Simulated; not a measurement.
# EuNiGe3: the cost of one run

Method: DFT PBE+U (U_eff = 6 eV on Eu 4f), scalar-relativistic, plane waves, PAW.

## 1. The structure to begin with

It takes space group I4mm (No. 107, tetragonal). The conventional cell has a = 4.332 Å, b = 4.332 Å, c = 9.813 Å, α = 90.00°, β = 90.00°, γ = 90.00°. Around Eu (site symmetry 4mm) lie 12 Ge at 3.17 to 3.30 Å and 5 Ni at 3.38 to 3.42 Å. Ni (site symmetry 4mm) is surrounded by 5 Ge at 2.33 to 2.37 Å. Around Ge (site symmetry 2mm) lie 2 Ni at 2.37 Å and 2 Ge at 2.70 Å. Ge (site symmetry 4mm) has 1 Ni at 2.33 Å as nearest neighbours.

Coordinates:

```
CELL_PARAMETERS angstrom
-2.16576 2.16576 4.90648
2.16576 -2.16576 4.90648
2.16576 2.16576 -4.90648
ATOMIC_POSITIONS crystal
Eu 0.00163 0.00163 0.00000
Ni 0.34594 0.34594 0.00000
Ge 0.24737 0.74737 0.50000
Ge 0.74737 0.24737 0.50000
Ge 0.58318 0.58318 0.00000
```

Starting moments: Eu 7.00; Ni 0.80 μB.

## 2. First run, at the start cell

input.yaml

```yaml
crystal:
  lattice:
    - [-2.16576158, 2.16576158, 4.90647987]
    - [2.16576158, -2.16576158, 4.90647987]
    - [2.16576158, 2.16576158, -4.90647987]
  atoms:
    - { symbol: Eu, position: [0.00163299, 0.00163299, 0.0], spin: 7.0 }
    - { symbol: Ni, position: [0.34593768, 0.34593768, 0.0], spin: 0.8 }
    - { symbol: Ge, position: [0.24737291, 0.74737291, 0.5] }
    - { symbol: Ge, position: [0.74737291, 0.24737291, 0.5] }
    - { symbol: Ge, position: [0.58318451, 0.58318451, 0.0] }
basis:
  ecutwfc: 420
  ecutrho_ratio: 4
kpoints:
  mp_grid: { grid: [5, 5, 5] }
hamiltonian:
  xc: pbe
  hubbard: { sites: [{ species: Eu, l: f, u_eff: 6.0 }] }
scf:
  occupations: { method: gaussian, width: 0.05 }
output:
  forces: true
  stress: true
  eigenvalues: true
  populations: true
  hubbard: { sites: [{ species: Eu, l: f }] }
magnetization:
  spin_polarized: true
```

Started as:

```sh
dft run input.yaml --threads 4 --pin off --max-ram 10240MiB --backend cpu --events-out ev --progress --plain --runs-dir out
```

What time and memory should one allow on 4 threads of Intel Xeon 6975P-C (Granite Rapids), shared host?

About 13 s, with a peak of 0.67 GiB.
